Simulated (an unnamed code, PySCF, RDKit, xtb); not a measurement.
# Solving CH2GaLiSe+, step by step, part 2 of 2

Task: start from the formula CH2GaLiSe+ (charge +1, odd number of electrons), draw up candidate structures, narrow them down in stages, and characterise the one that lies lowest at 298.15 K.

xtb, the unnamed code and PySCF; isolated molecules. Earlier steps stand in the parts before.

**10. Last filter: a higher level**

Each finalist gets a single point at CCSD(T)/def2-SVP + MP2/def2-TZVPP - MP2/def2-SVP.

c378a, CCSD(T)/def2-SVP:

The input, input.yaml:

```yaml
crystal:
  periodic: [false, false, false]
  atoms:
    - symbol: C
      position_ang: [0.034817, 0.459063, 0.243954]
    - symbol: Ga
      position_ang: [-1.555260, 1.985481, 2.829744]
    - symbol: Li
      position_ang: [-1.608431, 0.194827, -1.252041]
    - symbol: Se
      position_ang: [-0.932093, 2.079748, 0.228963]
    - symbol: H
      position_ang: [0.043439, -0.183136, 1.133356]
    - symbol: H
      position_ang: [0.919067, 0.397576, -0.403400]
basis:
  gaussian: {orbitals: def2-SVP}
correlation: {method: ccsd_t, frozen_orbitals: {Li: 0, Se: 9, H: 0, C: 1, Ga: 9}}
total_charge: 1
magnetization: {spin_polarized: true, initial_magnetization: 1}
scf: {omitted_lower_state_checks: [cluster_reference]}
```

Launch:

```sh
dft run input.yaml --threads 2 --pin off --max-ram 4350MiB --events-out events.jsonl --progress --plain --runs-dir runs
```

What it wrote, shortened:

```text
Warning: RAYON_NUM_THREADS=2 ignored (pool sized by the plan → 2); use --threads N
Functional definition: HF
  name "HF"
[...]
1008 factors; integrals over basis functions are off by at most 7.4e-4 eV
[...]
mean field -118881.72656741 eV, -4368.8228704240 hartree, gradient 8.6e-6 eV, S^2 0.769249; 6 other end points of the search recorded, 0 dependent functions left out
19 core orbitals not correlated: weight in the atoms' cores, before any rotation towards them, 1.000 or more for the frozen orbitals, at most 0.000 for the correlated occupied ones
reference -118881.72656741 eV, -4368.8228704240 hartree; 19, 18 occupied and 59, 60 virtual orbitals, 1008 factors
second order -14.76648995 eV of doubles, -0.00000000 eV of singles
cycle   1  -14.56394144 eV  change    2.0e-1 eV  update   1.1e-1
[...]
cycle  12  -15.19768737 eV  change    2.7e-5 eV  update   3.5e-5
perturbative correction -0.50129302 eV, -0.0184221788 hartree
Total energy: -118897.42554781 eV, -4369.3997973123 hartree
Checks for a lower state left out: cluster_reference
```

Wall time 30 s (2 threads of Arm Neoverse V1, shared host); peak memory 0.74 GiB.

**11. c378a at MP2/def2-TZVPP**

input.yaml, as its differences from that of step 10:

```diff
@@ -16,6 +16,5 @@
 basis:
-  gaussian: {orbitals: def2-SVP}
-correlation: {method: ccsd_t, frozen_orbitals: {Li: 0, Se: 9, H: 0, C: 1, Ga: 9}}
+  gaussian: {orbitals: def2-TZVPP}
+magnetization: {spin_polarized: true, initial_magnetization: 1}
+correlation: {method: mp2, frozen_orbitals: {Li: 0, Se: 9, H: 0, C: 1, Ga: 9}}
 total_charge: 1
-magnetization: {spin_polarized: true, initial_magnetization: 1}
-scf: {omitted_lower_state_checks: [cluster_reference]}
```

Launch:

```sh
dft run input.yaml --threads 2 --pin off --max-ram 4350MiB --events-out events.jsonl --progress --plain --runs-dir runs
```

What it wrote, shortened:

```text
Warning: RAYON_NUM_THREADS=2 ignored (pool sized by the plan → 2); use --threads N
Functional definition: HF
  name "HF"
[...]
1141 factors; integrals over basis functions are off by at most 7.6e-4 eV
[...]
mean field -118897.96206628 eV, -4369.4195140024 hartree, gradient 2.0e-6 eV, S^2 0.773038; 6 other end points of the search recorded, 0 dependent functions left out
19 core orbitals not correlated: weight in the atoms' cores, before any rotation towards them, 1.000 or more for the frozen orbitals, at most 0.000 for the correlated occupied ones
reference -118897.96206628 eV, -4369.4195140024 hartree; 19, 18 occupied and 136, 137 virtual orbitals, 1141 factors
second order -17.51533921 eV of doubles, -0.00000000 eV of singles
Total energy: -118915.47740548 eV, -4370.0631908459 hartree
```

It took 16 s on 2 threads of Arm Neoverse V1, shared host; peak memory 0.53 GiB.

**12. c417b at CCSD(T)/def2-SVP**

The input, input.yaml:

```yaml
crystal:
  periodic: [false, false, false]
  atoms:
    - {symbol: C, position_ang: [-1.663554, -1.105427, 2.282111]}
    - {symbol: Ga, position_ang: [-0.206619, -2.855725, 3.523854]}
    - {symbol: Li, position_ang: [0.700012, 1.364723, 2.250274]}
    - {symbol: Se, position_ang: [0.060813, -0.873939, 1.571332]}
    - {symbol: H, position_ang: [-2.138724, -0.353812, 2.919442]}
    - {symbol: H, position_ang: [-2.323585, -1.823591, 1.782949]}
basis:
  gaussian: {orbitals: def2-SVP}
total_charge: 1
magnetization: {spin_polarized: true, initial_magnetization: 1}
scf: {omitted_lower_state_checks: [cluster_reference]}
correlation: {method: ccsd_t, frozen_orbitals: {Li: 0, Se: 9, H: 0, C: 1, Ga: 9}}
```

Launch:

```sh
dft run input.yaml --threads 2 --pin off --max-ram 4350MiB --events-out events.jsonl --progress --plain --runs-dir runs
```

What it wrote, shortened:

```text
Warning: RAYON_NUM_THREADS=2 ignored (pool sized by the plan → 2); use --threads N
Functional definition: HF
  name "HF"
[...]
1008 factors; integrals over basis functions are off by at most 6.9e-4 eV
[...]
mean field -118881.66712553 eV, -4368.8206859751 hartree, gradient 2.3e-6 eV, S^2 0.778043; 3 other end points of the search recorded, 0 dependent functions left out
19 core orbitals not correlated: weight in the atoms' cores, before any rotation towards them, 1.000 or more for the frozen orbitals, at most 0.000 for the correlated occupied ones
reference -118881.66712553 eV, -4368.8206859751 hartree; 19, 18 occupied and 59, 60 virtual orbitals, 1008 factors
second order -14.79638794 eV of doubles, -0.00000000 eV of singles
cycle   1  -14.57892843 eV  change    2.2e-1 eV  update   1.1e-1
[...]
cycle  12  -15.22325251 eV  change    3.0e-5 eV  update   3.2e-5
perturbative correction -0.51843397 eV, -0.0190520970 hartree
Total energy: -118897.40881201 eV, -4369.3991822833 hartree
Checks for a lower state left out: cluster_reference
```

It took 29 s on 2 threads of Arm Neoverse V1, shared host; peak memory 0.74 GiB.

**13. Putting it together**

Energies in kcal/mol from c415b; G adds the thermal terms to the CCSD(T)/def2-SVP + MP2/def2-TZVPP - MP2/def2-SVP energy.

```csv
label,SMILES,spin,B3LYP-D3(BJ)/def2-SVP,HF/def2-SVP,MP2/def2-SVP,CCSD(T)/def2-SVP + MP2/def2-TZVPP - MP2/def2-SVP,G,share at equilibrium,T1
c415b,[Li][Se][Ga+][CH2],doublet,0.0,0.0,0.0,0.0,0.0,100.0 %,0.014
c417b,[Li][Se@+]([CH2])[Ga],doublet,-1.1,14.4,13.9,5.8,5.8,< 0.1 %,0.021
c378a,[Ga][Se]1[Li][CH2]1 ‡,doublet,-1.7,13.0,13.2,6.0,6.4,< 0.1 %,0.017
```

‡ marks the bonded skeleton alone, with all bonds drawn single: no Lewis structure was assigned that passes a check against the bond lengths.

Lowest found: c415b, `[Li][Se][Ga+][CH2]`, a doublet of point group Cs. Bond lengths: C1–Ga2 1.898 Å, Ga2–Se4 2.191 Å, Li3–Se4 2.410 Å, C1–H5 1.096 Å, C1–H6 1.096 Å. Angles: C1–Ga2–Se4 176.4°, Ga2–Se4–Li3 107.9°, Ga2–C1–H5 121.2°, Ga2–C1–H6 121.2°, H5–C1–H6 117.5°.

```xyz
6

C     0.6500   -1.6003   -0.6482
Ga   -1.2386   -1.5585   -0.4616
Li   -4.5004   -1.5664   -2.2525
Se   -3.4004   -1.5033   -0.1091
H     1.1975   -2.5489   -0.6756
H     1.2332   -0.6762   -0.7291
```

**14. Density, orbitals and dipole (PBE0/def2-TZVPD)**

The input, input.yaml:

```yaml
basis:
  gaussian: {orbitals: def2-TZVPD}
crystal:
  periodic: [false, false, false]
  atoms:
    - {symbol: C, position_ang: [0.649961, -1.600260, -0.648217]}
    - {symbol: Ga, position_ang: [-1.238636, -1.558464, -0.461629]}
    - {symbol: Li, position_ang: [-4.500368, -1.566359, -2.252532]}
    - {symbol: Se, position_ang: [-3.400369, -1.503326, -0.109140]}
    - {symbol: H, position_ang: [1.197507, -2.548935, -0.675574]}
    - {symbol: H, position_ang: [1.233186, -0.676163, -0.729101]}
total_charge: 1
magnetization: {spin_polarized: true, initial_magnetization: 1}
hamiltonian: {xc: {name: PBE0}}
output: {forces: true, orbitals: {seedname: orbitals}}
```

Launch:

```sh
dft run input.yaml --threads 2 --pin off --max-ram 4350MiB --events-out events.jsonl --progress --plain --runs-dir runs
```

What it wrote, shortened:

```text
Warning: RAYON_NUM_THREADS=2 ignored (pool sized by the plan → 2); use --threads N
Functional definition: PBE0
  name "PBE0"
[...]
1318 factors; their error is unknown
[...]
mean field -118980.37266005 eV, -4372.4480474638 hartree, gradient 2.2e-5 eV, S^2 0.755275; 0 other end points of the search recorded, 0 dependent functions left out
[...]
reference -118980.37269784 eV, -4372.4480488525 hartree; 38, 37 occupied and 145, 146 virtual orbitals, 1318 factors
Total energy: -118980.37269784 eV, -4372.4480488525 hartree
Atom 0 at     0.649961    -1.600260    -0.648217 Å, force     0.111168    -0.002124    -0.017585 eV/Å
Atom 1 at    -1.238636    -1.558464    -0.461629 Å, force    -0.105241     0.005456     0.052183 eV/Å
Atom 2 at    -4.500368    -1.566359    -2.252532 Å, force     0.011658     0.001178     0.034801 eV/Å
Atom 3 at    -3.400369    -1.503326    -0.109140 Å, force     0.346369    -0.011370    -0.105102 eV/Å
Atom 4 at     1.197507    -2.548935    -0.675574 Å, force    -0.175631     0.322849     0.008779 eV/Å
Atom 5 at     1.233186    -0.676163    -0.729101 Å, force    -0.188322    -0.315990     0.026924 eV/Å
Dipole moment:    -0.488312    -0.048307    -1.469940 e Å
```

Wall time 11 s (2 threads of Arm Neoverse V1, shared host); peak memory 0.76 GiB.

**15. Frequencies after a tight-binding relaxation (GFN2-xTB)**

The input, start.xyz:

```xyz
6
c415b
C      0.649961    -1.600260    -0.648217
Ga    -1.238636    -1.558464    -0.461629
Li    -4.500368    -1.566359    -2.252532
Se    -3.400369    -1.503326    -0.109140
H      1.197507    -2.548935    -0.675574
H      1.233186    -0.676163    -0.729101
```

Launch:

```sh
xtb start.xyz --gfn 2 --ohess tight --chrg 1 --uhf 1
```

What it wrote, shortened:

```text
* xtb version 6.7.1
[...]
          :  # basis functions                  30          :
[...]
          :  # electrons                        15          :
[...]
          :  Hamiltonian                  GFN2-xTB          :
[...]
          :  net charge                          1          :
          :  unpaired electrons                  1          :
[...]
   *** convergence criteria satisfied after 22 iterations ***
[...]
   *** GEOMETRY OPTIMIZATION CONVERGED AFTER 16 ITERATIONS ***
[...]
   *** convergence criteria satisfied after 3 iterations ***
[...]
         ::                     SUMMARY                     ::
         :::::::::::::::::::::::::::::::::::::::::::::::::::::
         :: total energy              -7.356238476047 Eh    ::
         :: gradient norm              0.000066862107 Eh/a0 ::
         :: HOMO-LUMO gap              1.953782942205 eV    ::
         ::.................................................::
         :: SCC energy                -7.405240050868 Eh    ::
         :: -> isotropic ES            0.123503928292 Eh    ::
         :: -> anisotropic ES         -0.010130141513 Eh    ::
         :: -> anisotropic XC          0.001941794383 Eh    ::
         :: -> dispersion             -0.002757200626 Eh    ::
         :: repulsion energy           0.049001574821 Eh    ::
         :: add. restraining           0.000000000000 Eh    ::
         :: total charge               1.000000000008 e     ::
         :::::::::::::::::::::::::::::::::::::::::::::::::::::
[...]
         8        1.0606           -0.5251742             -14.2907 (HOMO)
         9                         -0.4533748             -12.3370 (LUMO)
[...]
     #   Z          covCN         q      C6AA      α(0)
     1   6          2.710    -0.112    30.818     9.087
     2  31          1.730     0.286   212.803    32.801
     3   3          0.758     0.738    38.267    19.922
     4  34          1.627    -0.218   242.566    27.148
     5   1          0.924     0.153     1.373     1.832
     6   1          0.924     0.153     1.373     1.832
[...]
          | TOTAL ENERGY               -7.356238474807 Eh   |
          | TOTAL ENTHALPY             -7.326042896053 Eh   |
          | TOTAL FREE ENERGY          -7.367901318437 Eh   |
          | GRADIENT NORM               0.000066820768 Eh/α |
[...]
```

**16. Electronic excitations (TD-CAM-B3LYP/def2-SVPD)**

The input, calc.py:

```python
from pyscf import gto, dft, tdscf

system = gto.Mole()
system.atom = [
    ('C', (0.649961, -1.600260, -0.648217)),
    ('Ga', (-1.238636, -1.558464, -0.461629)),
    ('Li', (-4.500368, -1.566359, -2.252532)),
    ('Se', (-3.400369, -1.503326, -0.109140)),
    ('H', (1.197507, -2.548935, -0.675574)),
    ('H', (1.233186, -0.676163, -0.729101)),
]
system.spin = 1
system.max_memory = 3100
system.charge = 1
system.basis = 'def2-svpd'
system.verbose = 3
system.build()

ks = dft.UKS(system)
ks.xc = 'cam-b3lyp'
ks = ks.density_fit(auxbasis='def2-universal-jkfit')
ks.grids.level = 2
ks.max_cycle = 100
ks.kernel()
if not ks.converged:
    ks = ks.newton().run(ks.mo_coeff, ks.mo_occ)

energy = ks.e_tot
print('E = %.10f Eh' % energy)

td = ks.TDA()
td.nstates = 5
td.kernel()
td.analyze()
roots = td.e * 27.211386
osc = td.oscillator_strength()
print('state   eV      nm      f')
for i, (w, f) in enumerate(zip(roots, osc), 1):
    print('%3d %9.4f %8.1f %9.5f' % (i, w, 1239.842 / w, f))
```

Launch:

```sh
OMP_NUM_THREADS=2 python calc.py
```

What it wrote:

```text
WARN: HOMO -0.21440063314042 >= LUMO -0.21440063314042

converged SCF energy = -4372.66383210158  <S^2> = 0.75431807  2S+1 = 2.0043134
E = -4372.6638321016 Eh
```

The run was cut off at its time limit.

**17. One electron fewer at the same geometry (PBE0/def2-TZVPD)**

input.yaml, as its differences from that of step 14:

```diff
@@ -1,3 +1 @@
-basis:
-  gaussian: {orbitals: def2-TZVPD}
 crystal:
@@ -11,5 +9,7 @@
     - {symbol: H, position_ang: [1.233186, -0.676163, -0.729101]}
-total_charge: 1
-magnetization: {spin_polarized: true, initial_magnetization: 1}
-hamiltonian: {xc: {name: PBE0}}
-output: {forces: true, orbitals: {seedname: orbitals}}
+basis:
+  gaussian:
+    orbitals: def2-TZVPD
+total_charge: 2
+hamiltonian:
+  xc: {name: PBE0}
```

Launch:

```sh
dft run input.yaml --threads 2 --pin off --max-ram 4350MiB --events-out events.jsonl --progress --plain --runs-dir runs
```

What it wrote:

```text
Warning: RAYON_NUM_THREADS=2 ignored (pool sized by the plan → 2); use --threads N
Functional definition: PBE0
  name "PBE0"
  parameter a = 0.25
  parameter kappa = 0.804
  parameter beta = 0.06672455060314922
  exchange = (1 - a)*pbe_x(kappa = kappa, mu = beta*pi^2/3) + a*exact_x
  correlation = pbe_c(beta = beta)
1318 factors; their error is unknown
mean field evaluation 1: about -118930.9658 eV, gradient 1.0e2 eV
mean field evaluation 2: about -118688.2382 eV, gradient 1.7e2 eV
mean field evaluation 4: about -118956.4841 eV, gradient 5.5e1 eV
mean field evaluation 8: about -118966.0808 eV, gradient 4.4e0 eV
mean field evaluation 16: about -118966.5871 eV, gradient 9.9e-2 eV
mean field evaluation 32: about -118966.5872 eV, gradient 2.4e-4 eV
mean field -118966.58715377 eV, -4371.9414394519 hartree, gradient 1.3e-5 eV, S^2 0.000000; 3 other end points of the search recorded, 0 dependent functions left out
reference -118966.58718665 eV, -4371.9414406603 hartree; 37, 37 occupied and 146, 146 virtual orbitals, 1318 factors
Total energy: -118966.58718665 eV, -4371.9414406603 hartree
```

It took 16 s on 2 threads of Arm Neoverse V1, shared host; peak memory 0.73 GiB.

Difference from the parent: 13.79 eV. Only this spin of the product was run; a higher spin can lie lower.

**18. One electron more at the same geometry (PBE0/def2-TZVPD)**

The input, input.yaml:

```yaml
crystal:
  periodic: [false, false, false]
  atoms:
    - symbol: C
      position_ang: [0.649961, -1.600260, -0.648217]
    - symbol: Ga
      position_ang: [-1.238636, -1.558464, -0.461629]
    - symbol: Li
      position_ang: [-4.500368, -1.566359, -2.252532]
    - symbol: Se
      position_ang: [-3.400369, -1.503326, -0.109140]
    - symbol: H
      position_ang: [1.197507, -2.548935, -0.675574]
    - symbol: H
      position_ang: [1.233186, -0.676163, -0.729101]
basis:
  gaussian: {orbitals: def2-TZVPD}
hamiltonian: {xc: pbe0}
scf: {lower_state_search: off}
```

Launch:

```sh
dft run input.yaml --threads 2 --pin off --max-ram 4350MiB --events-out events.jsonl --progress --plain --runs-dir runs
```

What it wrote, shortened:

```text
Warning: RAYON_NUM_THREADS=2 ignored (pool sized by the plan → 2); use --threads N
Functional definition: PBE0
  name "PBE0"
[...]
1318 factors; their error is unknown
[...]
mean field -118986.16445838 eV, -4372.6608921266 hartree, gradient 1.3e-6 eV, S^2 0.000000; 0 other end points of the search recorded, 0 dependent functions left out
reference -118986.16451350 eV, -4372.6608941523 hartree; 38, 38 occupied and 145, 145 virtual orbitals, 1318 factors
Total energy: -118986.16451350 eV, -4372.6608941523 hartree
Checks for a lower state left out: stability, starts, cluster_reference, orbital_swaps, neighbouring_geometries, increment
```

Run time: 2.9 s. Hardware: 2 threads of Arm Neoverse V1, shared host.

Parent less the species with the added electron: 5.79 eV.

**19. The quartet at the same geometry (PBE0/def2-TZVPD)**

The input, input.yaml:

```yaml
basis:
  gaussian: {orbitals: def2-TZVPD}
crystal:
  periodic: [false, false, false]
  atoms:
    - {symbol: C, position_ang: [0.649961, -1.600260, -0.648217]}
    - {symbol: Ga, position_ang: [-1.238636, -1.558464, -0.461629]}
    - {symbol: Li, position_ang: [-4.500368, -1.566359, -2.252532]}
    - {symbol: Se, position_ang: [-3.400369, -1.503326, -0.109140]}
    - {symbol: H, position_ang: [1.197507, -2.548935, -0.675574]}
    - {symbol: H, position_ang: [1.233186, -0.676163, -0.729101]}
total_charge: 1
magnetization: {spin_polarized: true, initial_magnetization: 3}
hamiltonian: {xc: {name: PBE0}}
```

Launch:

```sh
dft run input.yaml --threads 2 --pin off --max-ram 4350MiB --events-out events.jsonl --progress --plain --runs-dir runs
```

What it wrote:

```text
Warning: RAYON_NUM_THREADS=2 ignored (pool sized by the plan → 2); use --threads N
Functional definition: PBE0
  name "PBE0"
  parameter a = 0.25
  parameter kappa = 0.804
  parameter beta = 0.06672455060314922
  exchange = (1 - a)*pbe_x(kappa = kappa, mu = beta*pi^2/3) + a*exact_x
  correlation = pbe_c(beta = beta)
1318 factors; their error is unknown
mean field evaluation 1: about -118948.0798 eV, gradient 6.5e1 eV
mean field evaluation 2: about -118679.3806 eV, gradient 1.2e2 eV
mean field evaluation 4: about -118961.8362 eV, gradient 4.3e1 eV
mean field evaluation 8: about -118975.9530 eV, gradient 6.1e-1 eV
mean field evaluation 16: about -118976.4076 eV, gradient 1.7e-2 eV
mean field evaluation 32: about -118976.4082 eV, gradient 1.0e-2 eV
mean field evaluation 64: about -118976.2833 eV, gradient 2.5e-2 eV
mean field -118976.40816708 eV, -4372.3023550342 hartree, gradient 7.9e-6 eV, S^2 3.759736; 7 other end points of the search recorded, 0 dependent functions left out
reference -118976.40822761 eV, -4372.3023572585 hartree; 39, 36 occupied and 144, 147 virtual orbitals, 1318 factors
Total energy: -118976.40822761 eV, -4372.3023572585 hartree
```

Run time: 68 s. Hardware: 2 threads of Arm Neoverse V1, shared host; peak memory 1.1 GiB.

It lies 3.96 eV above the doublet.

**20. Summary of results**

This closing draws on all 2 parts.

| quantity | value |
| --- | --- |
| lowest structure found | [Li][Se][Ga+][CH2], doublet, Cs |
| next finalist | [Li][Se@+]([CH2])[Ga], doublet, 5.8 kcal/mol higher in G |
| share at equilibrium, among the finalists | 100.0 % |
| funnel | 133 starts, 48 minima at GFN2-xTB, 10 screening runs, 2 rescued, 6 relaxed, 3 ranked |
| harmonic wavenumbers, lowest and highest (B3LYP-D3(BJ)/def2-SVP) | 48 and 3256 cm⁻¹ |
| rotational constants, same geometry | 0.5117, 0.04981, 0.04583 cm⁻¹ |
| HOMO energy (highest over α and β) (PBE0/def2-TZVPD) | -11.30 eV |
| LUMO energy (lowest over α and β) (PBE0/def2-TZVPD) | -7.43 eV |
| vertical ionisation energy (to the singlet ion of charge +2) | 13.79 eV |
| vertical recombination energy (electron added) | 5.79 eV |
| vertical quartet less doublet | +3.96 eV |

`[Li][Se][Ga+][CH2]` comes out lowest. Among the finalists first place is clear (5.8 kcal/mol); structures outside the list aren't covered. HF/def2-SVP and MP2/def2-SVP already put its bonding pattern lowest among the structures in one piece; B3LYP-D3(BJ)/def2-SVP favours the doublet [Ga][Se]1[Li][CH2]1 ‡. The search is not exhaustive (a finite list of starts, one conformer a finalist), so a lower isomer can't be ruled out. Patterns outside the rules of the enumeration were met only by chance.

‡ marks the bonded skeleton alone, with all bonds drawn single: no Lewis structure was assigned that passes a check against the bond lengths.
